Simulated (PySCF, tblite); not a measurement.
# C6H12FN: dynamics, then NMR shifts on frames, part 2 of 2

tblite 0.8.0 and PySCF 2.14.0. Atoms count from 0.

## 6. Shielding tensors: 800 fs, PBE0/pcSseg-1

The job: settings as JSON, then the geometry in Å.

```
{"job": {"kind": "nmr", "xc": "PBE0", "basis": "pcSseg-1", "pop": false}, "charge": 0, "multiplicity": 1}
C      1.954400    -1.208700     1.437900
C      0.496800    -1.326100     1.136100
N     -0.060800    -2.384900     0.689900
C     -0.359300    -0.065000     1.179300
C     -1.283900     0.094100     2.504400
C      0.571300     1.124200     1.055900
C     -1.431000    -0.291700     0.027000
F     -2.032500     0.860800    -0.145100
H      2.387200    -0.488900     0.735400
H      2.356000    -2.202300     1.468700
H      2.103000    -0.537900     2.413800
H      0.570800    -3.287600     0.526200
H     -0.752300     0.524000     3.386600
H     -1.968900     0.885300     2.171900
H     -1.717100    -0.875300     2.805500
H      1.222900     1.109000     0.142500
H      1.263500     1.131500     1.913300
H      0.098100     2.127000     0.898900
H     -2.108300    -1.043400     0.322900
H     -1.060300    -0.573800    -0.972400
```

Method: GIAO PBE0/pcSseg-1 NMR shielding, non-relativistic, gas phase.

Standard output:

```text
coarse grid: 16104 points
cycle   1  E = -389.7797913570  dE =  6.904e-01  |g| = 5.922e-01  |ddm| = 3.817e+00
cycle   2  E = -389.7293226629  dE =  5.047e-02  |g| = 8.016e-01  |ddm| = 1.384e+00
cycle   3  E = -389.8495513597  dE = -1.202e-01  |g| = 1.444e-01  |ddm| = 8.560e-01
cycle   4  E = -389.8537802887  dE = -4.229e-03  |g| = 5.170e-02  |ddm| = 1.502e-01
cycle   5  E = -389.8543440063  dE = -5.637e-04  |g| = 1.096e-02  |ddm| = 5.933e-02
cycle   6  E = -389.8543641330  dE = -2.013e-05  |g| = 3.735e-03  |ddm| = 1.382e-02
cycle   7  E = -389.8543668033  dE = -2.670e-06  |g| = 5.295e-04  |ddm| = 3.485e-03
final grid: 154312 points
cycle   8  E = -389.9079681898  dE = -4.846e-05  |g| = 8.405e-03  |ddm| = 4.043e-02
cycle   9  E = -389.9079615061  dE =  6.684e-06  |g| = 1.008e-02  |ddm| = 1.818e-02
cycle  10  E = -389.9079859988  dE = -2.449e-05  |g| = 9.166e-04  |ddm| = 1.024e-02
cycle  11  E = -389.9079861405  dE = -1.417e-07  |g| = 2.550e-04  |ddm| = 1.056e-03
cycle  12  E = -389.9079861504  dE = -9.856e-09  |g| = 9.839e-05  |ddm| = 2.598e-04
cycle  13  E = -389.9079861522  dE = -1.769e-09  |g| = 4.733e-05  |ddm| = 1.146e-04
cycle  14  E = -389.9079861526  dE = -4.707e-10  |g| = 6.189e-06  |ddm| = 5.144e-05
converged SCF energy = -389.9079861526

GIAO shielding tensors (ppm)
atom      isotropic    diamagn.    paramagn.     s11        s22        s33       span
  0 C      149.105     252.847    -103.742    129.912    139.136    178.267     48.354
  1 C       -8.092     256.030    -264.122   -117.153    -32.308    125.184    242.338
  2 N     -100.842     323.373    -424.215   -415.608    -54.763    167.845    583.452
  3 C      132.651     249.139    -116.489    118.493    125.219    154.240     35.747
  4 C      151.459     246.811     -95.353    117.256    150.370    186.750     69.495
  5 C      162.367     250.246     -87.879    151.153    157.804    178.145     26.992
  6 C       99.466     242.581    -143.114     71.586     84.779    142.033     70.447
  7 F      436.584     473.371     -36.787    394.974    439.456    475.323     80.349
  8 H       28.451      31.479      -3.028     23.943     29.639     31.770      7.826
  9 H       30.151      30.388      -0.237     26.652     28.859     34.940      8.288
 10 H       26.788      28.278      -1.490     22.585     27.618     30.163      7.578
 11 H       20.229      29.175      -8.946     14.713     22.705     23.271      8.557
 12 H       29.888      29.258       0.630     25.932     28.579     35.152      9.221
 13 H       29.072      29.601      -0.528     25.018     29.018     33.181      8.163
 14 H       29.637      29.349       0.287     25.608     27.213     36.089     10.481
 15 H       29.865      32.505      -2.640     25.599     27.815     36.182     10.583
 16 H       29.719      33.227      -3.508     26.309     28.363     34.484      8.175
 17 H       29.331      30.523      -1.192     25.357     27.658     34.977      9.620
 18 H       27.375      33.087      -5.712     22.636     28.344     31.145      8.509
 19 H       27.045      31.201      -4.156     22.332     28.113     30.690      8.358
```

Wall time 27 s (1 thread of Arm Neoverse V1, shared host); peak memory 0.89 GiB.

Key values: δ C1 195.0, C6 87.5, C3 54.3, C0 37.8, H11 11.49, H10 4.93 ppm.

## 7. Shielding tensors: 1000 fs, PBE0/pcSseg-1

The job: settings as JSON, then the geometry in Å.

```
{"job": {"kind": "nmr", "xc": "PBE0", "basis": "pcSseg-1", "pop": false}, "charge": 0, "multiplicity": 1}
C      1.875500    -1.964400     2.135100
C      0.402100    -1.825700     1.681200
N     -0.425300    -2.791400     1.589500
C     -0.168000    -0.433000     1.463900
C     -0.841300     0.149200     2.728100
C      0.897900     0.405200     0.812600
C     -1.288100    -0.693400     0.362700
F     -1.666000     0.546400    -0.141000
H      2.333400    -2.035500     1.182000
H      2.034300    -2.725400     2.777300
H      2.134800    -0.990000     2.627500
H      0.053300    -3.697500     1.757900
H     -0.083000     0.292900     3.497800
H     -1.392900     1.068200     2.588900
H     -1.491100    -0.544900     3.197100
H      1.047700    -0.036000    -0.170800
H      1.801700     0.309400     1.405000
H      0.564900     1.426600     0.679200
H     -2.222600    -1.100300     0.673600
H     -0.809000    -1.220300    -0.467600
```

With the program's defaults for keys left out, this is: GIAO PBE0/pcSseg-1 NMR shielding, non-relativistic, gas phase.

Standard output:

```text
coarse grid: 16104 points
cycle   1  E = -389.7822826007  dE =  8.102e-01  |g| = 6.485e-01  |ddm| = 3.826e+00
cycle   2  E = -389.7134613208  dE =  6.882e-02  |g| = 9.126e-01  |ddm| = 1.474e+00
cycle   3  E = -389.8651027021  dE = -1.516e-01  |g| = 1.526e-01  |ddm| = 9.203e-01
cycle   4  E = -389.8700273687  dE = -4.925e-03  |g| = 5.154e-02  |ddm| = 1.588e-01
cycle   5  E = -389.8705586325  dE = -5.313e-04  |g| = 1.687e-02  |ddm| = 5.982e-02
cycle   6  E = -389.8706096464  dE = -5.101e-05  |g| = 3.472e-03  |ddm| = 1.853e-02
cycle   7  E = -389.8706118124  dE = -2.166e-06  |g| = 7.697e-04  |ddm| = 3.100e-03
final grid: 154312 points
cycle   8  E = -389.9235978949  dE = -6.116e-05  |g| = 1.032e-02  |ddm| = 4.226e-02
cycle   9  E = -389.9235873382  dE =  1.056e-05  |g| = 1.281e-02  |ddm| = 2.191e-02
cycle  10  E = -389.9236230242  dE = -3.569e-05  |g| = 1.505e-03  |ddm| = 1.249e-02
cycle  11  E = -389.9236234032  dE = -3.790e-07  |g| = 2.807e-04  |ddm| = 1.437e-03
cycle  12  E = -389.9236234122  dE = -8.906e-09  |g| = 1.719e-04  |ddm| = 3.648e-04
cycle  13  E = -389.9236234184  dE = -6.257e-09  |g| = 4.130e-05  |ddm| = 1.714e-04
cycle  14  E = -389.9236234187  dE = -3.241e-10  |g| = 1.106e-05  |ddm| = 4.418e-05
converged SCF energy = -389.9236234187

GIAO shielding tensors (ppm)
atom      isotropic    diamagn.    paramagn.     s11        s22        s33       span
  0 C      160.210     255.664     -95.454    145.372    155.974    179.286     33.915
  1 C      -13.140     255.686    -268.827   -125.167    -31.521    117.266    242.433
  2 N      -88.149     318.883    -407.032   -395.594    -71.587    202.734    598.328
  3 C      135.571     252.230    -116.659    122.374    126.222    158.116     35.741
  4 C      167.049     240.890     -73.841    142.978    164.086    194.082     51.103
  5 C      165.227     250.045     -84.817    155.085    160.547    180.050     24.965
  6 C       84.907     242.924    -158.017     53.480     79.467    121.775     68.296
  7 F      422.777     478.270     -55.493    401.806    414.838    451.687     49.882
  8 H       30.480      31.662      -1.182     27.085     29.453     34.902      7.817
  9 H       32.003      32.094      -0.091     28.580     29.999     37.431      8.851
 10 H       28.482      31.321      -2.839     23.763     30.501     31.181      7.418
 11 H       21.667      29.438      -7.771     14.736     24.059     26.206     11.470
 12 H       30.718      29.116       1.601     26.189     29.378     36.586     10.396
 13 H       30.270      29.234       1.036     26.285     28.014     36.511     10.226
 14 H       31.318      30.080       1.238     27.077     28.658     38.218     11.141
 15 H       30.801      32.896      -2.095     26.930     28.674     36.798      9.868
 16 H       29.943      34.553      -4.610     25.348     29.752     34.729      9.381
 17 H       30.177      32.492      -2.315     26.108     28.834     35.591      9.483
 18 H       26.564      32.485      -5.921     21.433     27.770     30.490      9.057
 19 H       27.237      31.240      -4.002     22.653     29.002     30.057      7.404
```

Wall time 27 s (1 thread of Arm Neoverse V1, shared host); peak memory 0.89 GiB.

In short: δ C1 200.1, C6 102.0, C3 51.4, C0 26.7, H11 10.05, H18 5.15 ppm.

## 8. Comparing the runs: NMR shifts

Shifts (ppm) of some atoms, chosen among heavy atoms and hydrogens apart, with basis size and wall time:

```
  frame     C1     C6    C4    C0   H10     H9     N2  functions  time
 250 fs  203.7   92.0  34.5  32.2  3.52   2.23  347.4        196  35 s
 425 fs  199.7   96.5  21.9  42.6  4.08   3.03  354.2        196  27 s
 625 fs  187.5  101.6  38.6  17.6  1.23   0.68  347.9        196  27 s
 800 fs  195.0   87.5  35.5  37.8  4.93   1.57  368.6        196  27 s
1000 fs  200.1  102.0  19.9  26.7  3.24  -0.29  355.9        196  27 s
```

## 9. What came out

This closing draws on all 2 parts.

```
                                        quantity                                                                       value
                                      thermostat                                                                       400 K
                   mean temperature, second half                                                                       432 K
         mean potential energy above the minimum                                                                     0.95 eV
  13C shifts against TMS (PBE0/pcSseg-1, 250 fs)                                     203.7, 92.0, 49.4, 34.5, 32.2, 14.4 ppm
   1H shifts against TMS (PBE0/pcSseg-1, 250 fs)  8.91, 5.32, 4.94, 3.52, 2.34, 2.30, 2.23, 1.35, 1.15, 1.12, 0.67, 0.41 ppm
  15N shifts against NH3 (PBE0/pcSseg-1, 250 fs)                                                                   347.4 ppm
19F shifts against CFCl3 (PBE0/pcSseg-1, 250 fs)                                                                  -259.4 ppm
           surface potential, least and greatest                                                          -1.54 V and 1.28 V
                        range of the shift of C0                                                            17.6 to 42.6 ppm
```

What this shows: In the second half the potential energy averages 0.95 eV above the minimum; equipartition over 54 harmonic modes at 400 K would give 0.93 eV. With 20 atoms the temperature swings widely (228 to 643 K). Shifts at one fixed geometry are not the observed spectrum, which averages over the motion. In the first frame run (250 fs): The widest tensor belongs to N2: span 565 ppm, with a paramagnetic part of -404 ppm. In ppm, C0 moves most: its shift spreads over 25.0 ppm, from 17.6 (625 fs) to 42.6 (425 fs).
